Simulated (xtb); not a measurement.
# GFN2-xTB run of C2H11GeNSi (SMILES C[CH]([SiH3])[GeH2][NH2])

What is the vertical singlet–triplet gap of C2H11GeNSi at GFN2-xTB? 

Program for the calculation: xtb 6.7.1.

17 further runs of the same task are left out: 17 set aside as unsound or not needed.

## (1) The structure to begin with

C2H11GeNSi has 16 atoms, charge 0, and is taken as a singlet. As SMILES, `C[CH]([SiH3])[GeH2][NH2]`. The shape comes from GFN2-xTB, which is rough for such elements, and wasn't checked as a minimum. This is one conformer, not always the lowest.

Bond lengths: C1–C2 1.526 Å, C2–Si3 1.902 Å, C2–Ge4 2.000 Å, Ge4–N5 1.818 Å, C1–H6 1.090 Å, C1–H7 1.090 Å, C1–H8 1.092 Å, C2–H9 1.095 Å, Si3–H10 1.464 Å, Si3–H11 1.467 Å, Si3–H12 1.465 Å, Ge4–H13 1.505 Å, Ge4–H14 1.505 Å, N5–H15 1.011 Å, N5–H16 1.010 Å. Some angles: C1–C2–Si3 111.7°, C1–C2–Ge4 110.7°, Si3–C2–Ge4 111.2°, C2–Ge4–N5 116.9°, C1–C2–H9 108.5°, Si3–C2–H9 107.7°, Ge4–C2–H9 106.9°, C2–C1–H6 110.5°, C2–C1–H7 111.2°, C2–C1–H8 111.2°.

## (2) Energy and forces at GFN2-xTB

Input file in.coord:

```
$coord angs
     0.3077500    -1.5192600     0.4770800  C
     0.5986800    -0.0463100     0.2064100  C
     1.8636900     0.1751700    -1.1972200  Si
    -1.0922300     0.9482100    -0.1812000  Ge
    -2.3796300     0.9148700     1.1018900  N
    -0.1467100    -1.9850100    -0.3971400  H
     1.2208100    -2.0652100     0.7135100  H
    -0.3810800    -1.6381500     1.3161400  H
     1.0262300     0.3953400     1.1128300  H
     2.1674200     1.5976000    -1.3634200  H
     3.0804500    -0.5532200    -0.8231400  H
     1.3229400    -0.3810900    -2.4396300  H
    -0.8269000     2.4143000    -0.3961300  H
    -1.7845300     0.3932100    -1.3964300  H
    -2.1414600     1.3200500     1.9969100  H
    -2.8354300     0.0295000     1.2695300  H
$end
```

On the command line:

```
$ xtb in.coord --grad --chrg 0 --json --gfn 2 | tee run.log
```

Log:

```text
* xtb version 6.7.1
[...]
          :  # basis functions                  43          :
[...]
          :  # electrons                        32          :
[...]
          :  Hamiltonian                  GFN2-xTB          :
[...]
          :  net charge                          0          :
          :  unpaired electrons                  0          :
[...]
   *** convergence criteria satisfied after 13 iterations ***
[...]
         ::                     SUMMARY                     ::
         :::::::::::::::::::::::::::::::::::::::::::::::::::::
         :: total energy             -16.449416544847 Eh    ::
         :: gradient norm              0.000791348404 Eh/a0 ::
         :: HOMO-LUMO gap              5.190622284869 eV    ::
         ::.................................................::
         :: SCC energy               -16.631346328613 Eh    ::
         :: -> isotropic ES            0.022800516145 Eh    ::
         :: -> anisotropic ES          0.006081610184 Eh    ::
         :: -> anisotropic XC          0.008262590540 Eh    ::
         :: -> dispersion             -0.011057407187 Eh    ::
         :: repulsion energy           0.181929783766 Eh    ::
         :: add. restraining           0.000000000000 Eh    ::
         :: total charge              -0.000000000000 e     ::
         :::::::::::::::::::::::::::::::::::::::::::::::::::::
[...]
        16        2.0000           -0.3715286             -10.1098 (HOMO)
        17                         -0.1807768              -4.9192 (LUMO)
[...]
     #   Z          covCN         q      C6AA      α(0)
     1   6 C        3.788    -0.090    22.227     6.715
     2   6 C        3.654    -0.164    24.041     7.040
     3  14 Si       3.722     0.455    98.195    18.972
     4  32 Ge       3.685     0.165   168.528    23.312
     5   7 N        2.553    -0.376    29.725     8.097
     6   1 H        0.925     0.024     2.679     2.560
     7   1 H        0.925     0.021     2.719     2.578
     8   1 H        0.924     0.024     2.674     2.557
     9   1 H        0.924     0.010     2.897     2.662
    10   1 H        0.918    -0.100     5.569     3.691
    11   1 H        0.917    -0.102     5.627     3.710
    12   1 H        0.918    -0.095     5.391     3.632
    13   1 H        0.937    -0.043     3.917     3.094
    14   1 H        0.937    -0.044     3.938     3.102
[...]
     #   Z sym  total        # sym  WBO       # sym  WBO       # sym  WBO
 ---------------------------------------------------------------------------
     1   6 C    3.997 --     2 C    1.030     6 H    0.987     7 H    0.987
                             8 H    0.980
     2   6 C    3.972 --     1 C    1.030     9 H    0.966     3 Si   0.881
                             4 Ge   0.832
     3  14 Si   3.581 --    12 H    0.896    11 H    0.894    10 H    0.893
                             2 C    0.881
     4  32 Ge   3.724 --     5 N    1.116    14 H    0.840    13 H    0.839
                             2 C    0.832
     5   7 N    3.183 --     4 Ge   1.116    15 H    0.950    16 H    0.950
     6   1 H    0.999 --     1 C    0.987
     7   1 H    1.000 --     1 C    0.987
     8   1 H    0.999 --     1 C    0.980
     9   1 H    1.000 --     2 C    0.966
[...]
molecular dipole:
                 x           y           z       tot (Debye)
 q only:        0.244      -0.122       0.052
   full:        0.266      -0.465       0.539       1.931
molecular quadrupole (traceless):
[...]
          | TOTAL ENERGY              -16.449416544847 Eh   |
          | GRADIENT NORM               0.000791348404 Eh/α |
          | HOMO-LUMO GAP               5.190622284869 eV   |
           -------------------------------------------------
[...]
```

Standard error:

```text
normal termination of xtb
```

Wall time 0.05 s (1 thread of Intel Xeon Platinum 8259CL at 2.50GHz (Skylake/Cascade Lake), shared host).

## (3) The triplet

Input file coord:

```
$coord
      0.581563214854     -2.870985312099      0.901550539536  c
      1.131341236291     -0.087513216831      0.390058369384  c
      3.521863681204      0.331023325251     -2.262417910924  si
     -2.064015565100      1.791857208631     -0.342418373782  ge
     -4.496848977943      1.728853739636      2.082270319464  n
     -0.277241719744     -3.751125254643     -0.750485833134  h
      2.306996550204     -3.902681289838      1.348338487182  h
     -0.720136831572     -3.095654851056      2.487144141665  h
      1.939293640875      0.747084326110      2.102943923267  h
      4.095830197036      3.019026456702     -2.576490392837  h
      5.821206840603     -1.045434286665     -1.555509162224  h
      2.499994279312     -0.720155728834     -4.610232545421  h
     -1.562614532453      4.562365782684     -0.748577209748  h
     -3.372272961178      0.743059209464     -2.638870252211  h
     -4.046772906841      2.494532970812      3.773612995526  h
     -5.358186145548      0.055746920676      2.399064006996  h
$end
```

On the command line:

```
$ xtb --grad --gfn 2 --json --uhf 2 -- coord > coord.out 2> xtb.err
```

Log, cut to the lines that bear on the results:

```text
* xtb version 6.7.1
[...]
          :  # basis functions                  43          :
[...]
          :  # electrons                        32          :
[...]
          :  Hamiltonian                  GFN2-xTB          :
[...]
          :  net charge                          0          :
          :  unpaired electrons                  2          :
[...]
   *** convergence criteria satisfied after 27 iterations ***
[...]
         ::                     SUMMARY                     ::
         :::::::::::::::::::::::::::::::::::::::::::::::::::::
         :: total energy             -16.228572672666 Eh    ::
         :: gradient norm              0.096779127941 Eh/a0 ::
         :: HOMO-LUMO gap              0.423277120856 eV    ::
         ::.................................................::
         :: SCC energy               -16.410502456427 Eh    ::
         :: -> isotropic ES            0.011605169034 Eh    ::
         :: -> anisotropic ES          0.006334730411 Eh    ::
         :: -> anisotropic XC          0.006933686459 Eh    ::
         :: -> dispersion             -0.010856701176 Eh    ::
         :: repulsion energy           0.181929783761 Eh    ::
         :: add. restraining           0.000000000000 Eh    ::
         :: total charge               0.000000000004 e     ::
         :::::::::::::::::::::::::::::::::::::::::::::::::::::
[...]
        17        0.9997           -0.1503027              -4.0899 (HOMO)
        18        0.0003           -0.1347475              -3.6667 (LUMO)
[...]
molecular dipole:
                 x           y           z       tot (Debye)
 q only:       -0.382      -0.271       0.662
   full:       -1.168      -0.728       1.809       5.777
molecular quadrupole (traceless):
[...]
          | TOTAL ENERGY              -16.228572672666 Eh   |
          | GRADIENT NORM               0.096779127941 Eh/α |
          | HOMO-LUMO GAP               0.423277120856 eV   |
           -------------------------------------------------
[...]
```

Standard error:

```text
normal termination of xtb
```

Run time: 0.062 s. Hardware: 1 thread of Intel Xeon Platinum 8259CL at 2.50GHz (Skylake/Cascade Lake), shared host.

## (4) Outcome

At GFN2-xTB:

| quantity | value |
| --- | --- |
| singlet: total energy | -16.44942 Eh |
| singlet: dipole moment | 1.93 D |
| singlet: HOMO energy | -10.11 eV |
| singlet: LUMO energy | -4.92 eV |
| singlet: HOMO–LUMO gap | 5.19 eV |
| singlet: dispersion energy | -29.03 kJ/mol |
| singlet: largest force on an atom | 0.027 eV/Å |
| singlet: mean polarisability (D4 model) | 95.4 bohr³ |
| triplet: total energy | -16.22857 Eh |
| triplet: dipole moment | 5.78 D |
| triplet: HOMO energy (partly filled) | -4.09 eV |
| triplet: LUMO energy | -3.67 eV |
| triplet: dispersion energy | -28.50 kJ/mol |
| triplet: largest force on an atom | 3.944 eV/Å |
| triplet: mean polarisability (D4 model) | 94.9 bohr³ |
| vertical energy of the triplet above the singlet | 6.009 eV |

In words: The method runs without spin polarisation, so open shells lack the exchange term that lowers high spin: such gaps come out too high and can have the wrong sign. At this shape the triplet lies 6.01 eV (580 kJ/mol) above the singlet. Mulliken charges (triplet) run from -0.36 on N5 to +0.29 on Si3.
